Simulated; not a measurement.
# As (puckered monolayer type, one sheet): Wannier functions and tight-binding models

Where do the localised orbitals of As (puckered monolayer type, one sheet) sit, how far are they spread, and how do the settings change that? The runs, in order: PBE, valence s p on half of the atoms, 4×4×1; PBE, valence s p on half of the atoms, 2×4×1; PBE, valence s p on half of the atoms, 6×6×1; PBE, all s p, disentangled, 4×4×1; r2SCAN, valence s p on half of the atoms, 4×4×1; r2SCAN, all s p, disentangled, 4×4×1; PBE with spin-orbit coupling, valence s p on half of the atoms, 4×4×1; PBE with spin-orbit coupling, all s p, disentangled, 4×4×1 (level, trial orbitals, Wannier mesh).

Program: an electronic-structure code. Level of theory: plane waves, PAW. These are calculated values, not measurements.

1 further run of the same task is left out (it didn't finish).

### 1 The structure to begin with

Symmetry: Pmna, No. 53, orthorhombic system. The conventional cell has a = 3.634 Å, b = 28.270 Å, c = 4.807 Å, α = 90.00°, β = 90.00°, γ = 90.00°. As (site symmetry m) has 3 As at 2.47 Å as nearest neighbours.

As a file:

```
As
1.0
     4.80734    0.00000    0.00000
     0.00000    3.63390    0.00000
     0.00000    0.00000   28.27037
As
4
Direct
  0.07604 0.00000 0.37773
  0.42396 0.50000 0.37773
  0.57604 0.50000 0.29435
  0.92396 0.00000 0.29435
```

Cell and atoms come from an earlier r2SCAN relaxation. The cell holds one sheet and vacuum, and is periodic in the plane alone; ε, where given, is a mean over the whole height of the cell, so ε₂ and ε₁ − 1 scale inversely with that height and aren't the sheet's own values.

### 2 PBE, valence s p on half of the atoms, 4×4×1

File input.yaml:

```yaml
crystal:
  lattice:
    - [4.8073445447, 0.0, 0.0]
    - [0.0, 3.6338992125, 0.0]
    - [0.0, 0.0, 28.2703730404]
  atoms:
    - { symbol: As, position: [0.0760356201, 0.0, 0.3777315117] }
    - { symbol: As, position: [0.4239643799, 0.5, 0.3777315117] }
    - { symbol: As, position: [0.5760356201, 0.5, 0.2943501751] }
    - { symbol: As, position: [0.9239643799, 0.0, 0.2943501751] }
  periodic: [true, true, false]
kpoints:
  mp_grid: { grid: [4, 6, 1] }
  band_path:
    path: [[0, 0, 0], [0.5, 0, 0], [0.5, 0.5, 0], [0, 0.5, 0], [0, 0, 0]]
    npoints: 10
hamiltonian:
  xc: pbe
scf:
  occupations: { method: fixed }
  n_extra_bands: 6
output:
  forces: false
  stress: false
  eigenvalues: true
  wannier:
    kmesh: [4, 4, 1]
    projections:
      - { site: 0, l: s, shell: 4 }
      - { site: 0, l: p, shell: 4 }
      - { site: 2, l: s, shell: 4 }
      - { site: 2, l: p, shell: 4 }
    minimise: true
    write_hr: true
    conv_tol: 1.0e-08
    max_iter: 3000
```

Log:

```text
scf.n_extra_bands = 6 over 30 filled bands (N_el = 60.0): the run solves 36 bands
Engine: dft, x86_64-unknown-linux-gnu
Pseudopotentials: kind: paw
Pseudopotential: As, paw, valence charge 15, recommended cutoff 420 eV (normal), As.paw
Functional definition: PBE
  parameter kappa = 0.804
  parameter beta = 0.06672455060314922
  exchange = pbe_x(kappa = kappa, mu = beta*pi^2/3)
  correlation = pbe_c(beta = beta)
Crystal: 4 atoms, lattice volume = 493.867 Å³
Basis set: ecut = 420 eV, 9579 PW (Γ)
Bands: 36, of which v1, the nominal top of the filled ones, is band 30 counted from 1 (29 counted from 0)
Symmetry: 8 space group operations
Space group: Pmna (ITA 53), of the structure as read, at distance tolerance 7.9e-5 Å
k-points: 12 of 24
Non-local potential: As, projectors of the file, l = 0: 2, l = 1: 2, l = 2: 3, l = 3: 1
PAW form: soft (Blöchl's): semilocal exchange-correlation on the pseudo side does not see the compensation charge
PAW one-centre angular grid: As, 590 points (default); XC on 64 Gauss nodes
Initial density: superposition of atomic densities (neutral atoms: chi_scale 0, normalization atom), corrected by the library's trained network
Initial wavefunctions: pseudopotential atomic-orbital guess
Functional: x = pbe(κ = 0.804, μ = 0.2195149727645171), c = pbe(β = 0.06672455060314922)
SCF iter   1: F=—  HF=-19424.366097 eV  |F-HF|=—  |Δ(HF+E_count)|=         —  Δρ=9.01e-4  dr2=8.17e-3  ethr=1.77e-3  ⟨swp⟩=6.6  Hψ=1602  notcnv=0  defer=45
preconditioner: auto → Resta (q_TF=auto, 1.920 Å⁻¹)  ε∞=1.7  [insulator: Δε(μ)=0.923 eV  Ē_g=8.967 eV  n_scr=56 (ndim 8)  ℏωp=7.5 eV  f_vac=0.775  ε∞_Penn≈1.7  vacuum switching on, ρ_ref=5.8e-3 e/Å³]
SCF iter   2: F=—  HF=-19424.363612 eV  |F-HF|=—  |Δ(HF+E_count)|=   2.49e-3  Δρ=3.69e-4  dr2=4.83e-4  ethr=1.36e-5  ⟨swp⟩=5.0  Hψ=1205  notcnv=0  defer=48
SCF iter   3: F=—  HF=-19424.364338 eV  |F-HF|=—  |Δ(HF+E_count)|=   7.26e-4  Δρ=1.89e-4  dr2=9.98e-5  ethr=8.05e-7  ⟨swp⟩=2.9  Hψ=582  notcnv=0  defer=48
SCF iter   4: F=—  HF=-19424.364781 eV  |F-HF|=—  |Δ(HF+E_count)|=   4.43e-4  Δρ=8.19e-5  dr2=1.99e-5  ethr=1.66e-7  ⟨swp⟩=2.4  Hψ=574  notcnv=0  defer=48
SCF iter   5: F=—  HF=-19424.364852 eV  |F-HF|=—  |Δ(HF+E_count)|=   7.06e-5  Δρ=1.86e-5  dr2=1.04e-6  ethr=3.31e-8  ⟨swp⟩=2.9  Hψ=591  notcnv=0  defer=48
SCF iter   6: F=-19424.364857 eV  HF=-19424.364857 eV  |F-HF|=9.09e-8  |Δ(HF+E_count)|=   5.58e-6  Δρ=2.28e-6  dr2=1.84e-8  ethr=1.67e-10  ⟨swp⟩=15.8  Hψ=2363  notcnv=0
SCF 1 converged in 6 iterations: F = -19424.364857 eV  dr2 = 1.84e-8
NSCF: frozen V_eff on 41 k-points, pencils in batches of 32, up to order 160
NSCF: frozen V_eff on 11 k-points
the Wannier pass solved 11 of the 16 points of its mesh, and has the states at the others by symmetry: states obtained by the crystal's operations at points that were solved too leave a residual of 2.80e-13 eV (read by the count's bands and the next), within 1.67e-5 eV
SCF converged after 6 iterations
Free energy (F): -19424.364857 eV
Harris-Foulkes:  -19424.364857 eV  (|F-HF|=9.09e-8)
Internal energy: -19424.364857 eV  (E = F + TS)
E sigma→0 (E₀):  -19424.364857 eV
Fermi energy:    -4.720448 eV
--- Per-component energies (eV) ---
  E_band       = -1818.915443
  E_kinetic    = 409.631795
  E_local      = -111967.088661  (includes V_loc(G=0)·N_el)
  E_nonlocal   = -2682.580662
  E_hartree    = 55902.594748
  E_xc         = -315.955028
  E_vxc        = -315.377712  (∫ρ·V_xc dr)
  E_paw        = -7338.773900  (= ΣΔE_a)
  E_vpaw       = 931.318879  (= ΣTr[D̂ρ^β])
  E_aug_tail   = 0.000026  (compensation charges beyond the density's cutoff)
  E_ewald      = 46567.806825
  E_smearing   = -0.000000  (= −TS)
  E_closure    = -0.000000  (closes the sum)
  Σ components = -19424.364857   (vs F -19424.364857, Δ=0.00e0)
--- Band table (eV; the first three rows and the last of 12) ---
  k-point 0: bands = ["-40.3637", "-40.3568", "-40.3330", "-40.3165", "-40.3068", "-40.2643", "-40.2584", "-40.2576", "-40.2523", "-40.2321", "-40.2279", "-40.2249", "-40.2175", "-40.1999", "-40.1986", "-40.1920", "-40.1678", "-40.1662", "-40.1649", "-40.1538", "-18.7927", "-16.6777", "-13.9692", "-10.7489", "-9.3530", "-8.4047", "-7.3469", "-6.1580", "-5.7915", "-4.7204", "-3.7995", "-2.6048", "-2.1451", "-1.4246 (-1.4246°)", "-0.4228", "-0.2906"]
  k-point 1: bands = ["-40.3591", "-40.3494", "-40.3324", "-40.3121", "-40.3019", "-40.2657", "-40.2644", "-40.2603", "-40.2465", "-40.2420", "-40.2317", "-40.2264", "-40.2102", "-40.1979", "-40.1975", "-40.1956", "-40.1707", "-40.1688", "-40.1659", "-40.1547", "-18.5214", "-16.3880", "-14.2331", "-11.1639", "-9.1248", "-8.2519", "-8.1632", "-6.7123", "-6.0449", "-4.9122", "-3.5469", "-2.6942", "-1.2493 (-1.2493°)", "-0.8555 (-0.8555°)", "-0.5525", "-0.1154"]
  k-point 2: bands = ["-40.3473", "-40.3319", "-40.3286", "-40.3034", "-40.2901", "-40.2769", "-40.2699", "-40.2678", "-40.2616", "-40.2349", "-40.2313", "-40.2289", "-40.2103", "-40.1992", "-40.1968", "-40.1968", "-40.1805", "-40.1721", "-40.1642", "-40.1572", "-17.7312", "-15.5334", "-15.1688", "-12.5157", "-8.8261", "-8.5620", "-7.5387", "-7.1266", "-6.2548", "-5.5943", "-3.5997", "-3.0602", "-2.4655", "-2.1185", "-1.0151", "-0.0104"]
  k-point 11: bands = ["-40.3348", "-40.3348", "-40.3125", "-40.3125", "-40.2796", "-40.2796", "-40.2753", "-40.2753", "-40.2451", "-40.2451", "-40.2373", "-40.2373", "-40.2031", "-40.2031", "-40.2012", "-40.2012", "-40.1760", "-40.1760", "-40.1592", "-40.1592", "-16.2854", "-16.2854", "-14.2415", "-14.2415", "-9.1833", "-9.1833", "-8.6382", "-8.6382", "-5.9212", "-5.9212", "-2.1003", "-2.1003", "-0.5108", "-0.5108", "1.1424", "1.1424"]
  ° read free of the cell's end (the report's vacuum.weakly_bound_levels)
Wannier search: line search 1 of at most 3000: gauge-dependent spread (as the search counts it) 4.4063135 Å², largest recent change 2.7e0 Å² and fall left 9.2e-2 Å² against conv_tol 1.0e-8 Å², 0 stops escaped
```

Wall time 19 s (1 × NVIDIA H100 80GB HBM3 with 2 threads of AMD EPYC 7R13 (Zen 3), shared host); peak host memory 1.2 GiB.

wannier.win names the bands that the functions span: combinations of 21-30 (counted from 1; 30 are filled). Combinations are drawn from entangled bands, so such a model needn't follow any one band.

The head of wannier.spreads.toml:

```toml
omega_i_ang2 = 15.532338088433676
omega_d_ang2 = 0.05017507235435139
omega_od_ang2 = 1.2939338718677411
omega_total_ang2 = 16.87644703265577
least_projectability = 0.5281195645688792
b_vectors_match_mmn = true
n_iter = 23
converged = true
rejected_fitted_steps = 0
```

The functions (centres in Å, on-site energies from the top of the filled bands):

```csv
n,x,y,z,spread (Å²),on-site (eV),nearest atoms,distance (Å)
1,0.011,0.000,10.921,2.193,-5.668,As1,0.43
2,0.145,0.000,9.563,2.059,-6.529,As1,1.14
3,1.166,0.847,10.628,2.093,-6.378,As1,1.17
4,1.166,-0.847,10.628,2.093,-6.378,As1,1.17
5,2.414,1.817,8.079,2.193,-5.668,As3,0.43
6,2.548,1.817,9.437,2.059,-6.529,As3,1.14
7,3.570,2.663,8.372,2.093,-6.378,As3,1.17
8,3.570,0.970,8.372,2.093,-6.378,As3,1.17
```

The largest hoppings ⟨m, 0|H|n, R⟩, one of each Hermitian pair (signs follow the phases of the functions):

```csv
m,n,R,distance (Å),t (eV)
5,6,0 0 0,1.36,-2.201
1,2,0 0 0,1.36,2.201
1,4,0 0 0,1.46,1.998
1,3,0 0 0,1.46,-1.998
5,7,0 0 0,1.46,-1.998
5,8,0 0 0,1.46,1.998
7,8,0 0 0,1.69,1.781
3,4,0 0 0,1.69,1.781
3,4,0 1 0,1.94,1.737
7,8,0 1 0,1.94,1.737
7,2,1 1 0,2.07,1.531
6,4,0 1 0,2.07,1.531
3,6,0 0 0,2.07,-1.531
8,2,1 0 0,2.07,-1.531
```

Interpolated bands at the corners of the path, eV from the top of the filled bands:

```csv
point,e1,e2,e3,e4,e5,e6,e7,e8
Γ,-13.62,-11.49,-8.41,-4.65,-3.43,-2.63,-2.22,-1.07
X,-12.66,-12.66,-7.81,-7.81,-2.36,-2.36,-1.74,-1.74
S,-10.86,-10.86,-7.18,-7.18,-3.92,-3.92,-3.33,-3.33
Y,-11.37,-11.37,-7.96,-7.96,-3.65,-3.65,-2.18,-2.18
Γ,-13.62,-11.49,-8.41,-4.65,-3.43,-2.63,-2.22,-1.07
```

Along the path each interpolated band stays within 0.72, 0.72, 2.34, 2.34, 0.46, 0.40, 0.65, 0.65 eV of the nearest computed level, from the lowest band up.

Misses of an eV or more mean that the model does not follow those bands.

### 3 PBE, valence s p on half of the atoms, 2×4×1

input.yaml, as its differences from that of step 2:

```diff
@@ -26,3 +26,3 @@
   wannier:
-    kmesh: [4, 4, 1]
+    kmesh: [2, 4, 1]
     projections:
```

Log:

```text
scf.n_extra_bands = 6 over 30 filled bands (N_el = 60.0): the run solves 36 bands
Engine: dft, x86_64-unknown-linux-gnu
Pseudopotentials: kind: paw
Pseudopotential: As, paw, valence charge 15, recommended cutoff 420 eV (normal), As.paw
Functional definition: PBE
  parameter kappa = 0.804
  parameter beta = 0.06672455060314922
  exchange = pbe_x(kappa = kappa, mu = beta*pi^2/3)
  correlation = pbe_c(beta = beta)
Crystal: 4 atoms, lattice volume = 493.867 Å³
Basis set: ecut = 420 eV, 9579 PW (Γ)
Bands: 36, of which v1, the nominal top of the filled ones, is band 30 counted from 1 (29 counted from 0)
Symmetry: 8 space group operations
Space group: Pmna (ITA 53), of the structure as read, at distance tolerance 7.9e-5 Å
k-points: 12 of 24
Non-local potential: As, projectors of the file, l = 0: 2, l = 1: 2, l = 2: 3, l = 3: 1
PAW form: soft (Blöchl's): semilocal exchange-correlation on the pseudo side does not see the compensation charge
PAW one-centre angular grid: As, 590 points (default); XC on 64 Gauss nodes
Initial density: superposition of atomic densities (neutral atoms: chi_scale 0, normalization atom), corrected by the library's trained network
Initial wavefunctions: pseudopotential atomic-orbital guess
Functional: x = pbe(κ = 0.804, μ = 0.2195149727645171), c = pbe(β = 0.06672455060314922)
SCF iter   1: F=—  HF=-19424.366097 eV  |F-HF|=—  |Δ(HF+E_count)|=         —  Δρ=9.01e-4  dr2=8.17e-3  ethr=1.77e-3  ⟨swp⟩=6.6  Hψ=1602  notcnv=0  defer=45
preconditioner: auto → Resta (q_TF=auto, 1.920 Å⁻¹)  ε∞=1.7  [insulator: Δε(μ)=0.923 eV  Ē_g=8.967 eV  n_scr=56 (ndim 8)  ℏωp=7.5 eV  f_vac=0.775  ε∞_Penn≈1.7  vacuum switching on, ρ_ref=5.8e-3 e/Å³]
SCF iter   2: F=—  HF=-19424.363612 eV  |F-HF|=—  |Δ(HF+E_count)|=   2.49e-3  Δρ=3.69e-4  dr2=4.83e-4  ethr=1.36e-5  ⟨swp⟩=5.0  Hψ=1205  notcnv=0  defer=48
SCF iter   3: F=—  HF=-19424.364338 eV  |F-HF|=—  |Δ(HF+E_count)|=   7.26e-4  Δρ=1.89e-4  dr2=9.98e-5  ethr=8.05e-7  ⟨swp⟩=2.9  Hψ=582  notcnv=0  defer=48
SCF iter   4: F=—  HF=-19424.364781 eV  |F-HF|=—  |Δ(HF+E_count)|=   4.43e-4  Δρ=8.19e-5  dr2=1.99e-5  ethr=1.66e-7  ⟨swp⟩=2.4  Hψ=574  notcnv=0  defer=48
SCF iter   5: F=—  HF=-19424.364852 eV  |F-HF|=—  |Δ(HF+E_count)|=   7.06e-5  Δρ=1.86e-5  dr2=1.04e-6  ethr=3.31e-8  ⟨swp⟩=2.9  Hψ=591  notcnv=0  defer=48
SCF iter   6: F=-19424.364857 eV  HF=-19424.364857 eV  |F-HF|=9.09e-8  |Δ(HF+E_count)|=   5.58e-6  Δρ=2.28e-6  dr2=1.84e-8  ethr=1.67e-10  ⟨swp⟩=15.8  Hψ=2363  notcnv=0
SCF 1 converged in 6 iterations: F = -19424.364857 eV  dr2 = 1.84e-8
NSCF: frozen V_eff on 41 k-points, pencils in batches of 32, up to order 160
NSCF: frozen V_eff on 7 k-points
the Wannier pass solved 7 of the 8 points of its mesh, and has the states at the others by symmetry: states obtained by the crystal's operations at points that were solved too leave a residual of 1.31e-13 eV (read by the count's bands and the next), within 3.33e-5 eV
SCF converged after 6 iterations
Free energy (F): -19424.364857 eV
Harris-Foulkes:  -19424.364857 eV  (|F-HF|=9.09e-8)
Internal energy: -19424.364857 eV  (E = F + TS)
E sigma→0 (E₀):  -19424.364857 eV
Fermi energy:    -4.720448 eV
--- Per-component energies (eV) ---
  E_band       = -1818.915443
  E_kinetic    = 409.631795
  E_local      = -111967.088661  (includes V_loc(G=0)·N_el)
  E_nonlocal   = -2682.580662
  E_hartree    = 55902.594748
  E_xc         = -315.955028
  E_vxc        = -315.377712  (∫ρ·V_xc dr)
  E_paw        = -7338.773900  (= ΣΔE_a)
  E_vpaw       = 931.318879  (= ΣTr[D̂ρ^β])
  E_aug_tail   = 0.000026  (compensation charges beyond the density's cutoff)
  E_ewald      = 46567.806825
  E_smearing   = -0.000000  (= −TS)
  E_closure    = -0.000000  (closes the sum)
  Σ components = -19424.364857   (vs F -19424.364857, Δ=0.00e0)
--- Band table (eV; the first three rows and the last of 12) ---
  k-point 0: bands = ["-40.3637", "-40.3568", "-40.3330", "-40.3165", "-40.3068", "-40.2643", "-40.2584", "-40.2576", "-40.2523", "-40.2321", "-40.2279", "-40.2249", "-40.2175", "-40.1999", "-40.1986", "-40.1920", "-40.1678", "-40.1662", "-40.1649", "-40.1538", "-18.7927", "-16.6777", "-13.9692", "-10.7489", "-9.3530", "-8.4047", "-7.3469", "-6.1580", "-5.7915", "-4.7204", "-3.7995", "-2.6048", "-2.1451", "-1.4246 (-1.4246°)", "-0.4228", "-0.2906"]
  k-point 1: bands = ["-40.3591", "-40.3494", "-40.3324", "-40.3121", "-40.3019", "-40.2657", "-40.2644", "-40.2603", "-40.2465", "-40.2420", "-40.2317", "-40.2264", "-40.2102", "-40.1979", "-40.1975", "-40.1956", "-40.1707", "-40.1688", "-40.1659", "-40.1547", "-18.5214", "-16.3880", "-14.2331", "-11.1639", "-9.1248", "-8.2519", "-8.1632", "-6.7123", "-6.0449", "-4.9122", "-3.5469", "-2.6942", "-1.2493 (-1.2493°)", "-0.8555 (-0.8555°)", "-0.5525", "-0.1154"]
  k-point 2: bands = ["-40.3473", "-40.3319", "-40.3286", "-40.3034", "-40.2901", "-40.2769", "-40.2699", "-40.2678", "-40.2616", "-40.2349", "-40.2313", "-40.2289", "-40.2103", "-40.1992", "-40.1968", "-40.1968", "-40.1805", "-40.1721", "-40.1642", "-40.1572", "-17.7312", "-15.5334", "-15.1688", "-12.5157", "-8.8261", "-8.5620", "-7.5387", "-7.1266", "-6.2548", "-5.5943", "-3.5997", "-3.0602", "-2.4655", "-2.1185", "-1.0151", "-0.0104"]
  k-point 11: bands = ["-40.3348", "-40.3348", "-40.3125", "-40.3125", "-40.2796", "-40.2796", "-40.2753", "-40.2753", "-40.2451", "-40.2451", "-40.2373", "-40.2373", "-40.2031", "-40.2031", "-40.2012", "-40.2012", "-40.1760", "-40.1760", "-40.1592", "-40.1592", "-16.2854", "-16.2854", "-14.2415", "-14.2415", "-9.1833", "-9.1833", "-8.6382", "-8.6382", "-5.9212", "-5.9212", "-2.1003", "-2.1003", "-0.5108", "-0.5108", "1.1424", "1.1424"]
  ° read free of the cell's end (the report's vacuum.weakly_bound_levels)
Wannier search: line search 1 of at most 3000: gauge-dependent spread (as the search counts it) 4.3933232 Å², largest recent change 2.3e0 Å² and fall left 8.4e-2 Å² against conv_tol 1.0e-8 Å², 0 stops escaped
```

Wall time 18 s (1 × NVIDIA H100 80GB HBM3 with 2 threads of AMD EPYC 7R13 (Zen 3), shared host); peak host memory 1.3 GiB.

wannier.win names the bands that the functions span: combinations of 21-30 (counted from 1; 30 are filled). Combinations are drawn from entangled bands, so such a model needn't follow any one band.

The head of wannier.spreads.toml:

```toml
omega_i_ang2 = 13.903161265451303
omega_d_ang2 = 0.05286094575360308
omega_od_ang2 = 1.3886451656125327
omega_total_ang2 = 15.344667376817439
least_projectability = 0.5281195645688792
b_vectors_match_mmn = true
n_iter = 23
converged = true
rejected_fitted_steps = 0
```

The functions (centres in Å, on-site energies from the top of the filled bands):

```csv
n,x,y,z,spread (Å²),on-site (eV),nearest atoms,distance (Å)
1,-0.040,0.000,10.927,2.012,-5.579,As1,0.48
2,0.115,0.000,9.544,1.882,-6.615,As1,1.16
3,1.184,-0.847,10.628,1.889,-6.387,As1,1.18
4,1.184,0.847,10.628,1.889,-6.387,As1,1.18
5,2.364,1.817,8.073,2.012,-5.579,As3,0.48
6,2.519,1.817,9.456,1.882,-6.615,As3,1.16
7,3.587,0.970,8.372,1.889,-6.387,As3,1.18
8,3.587,2.664,8.372,1.889,-6.387,As3,1.18
```

Along the path each interpolated band stays within 0.72, 0.72, 2.34, 2.34, 0.57, 0.40, 0.69, 0.69 eV of the nearest computed level, from the lowest band up.

Misses of an eV or more mean that the model does not follow those bands.

(Part 1 of 4 ends here.)
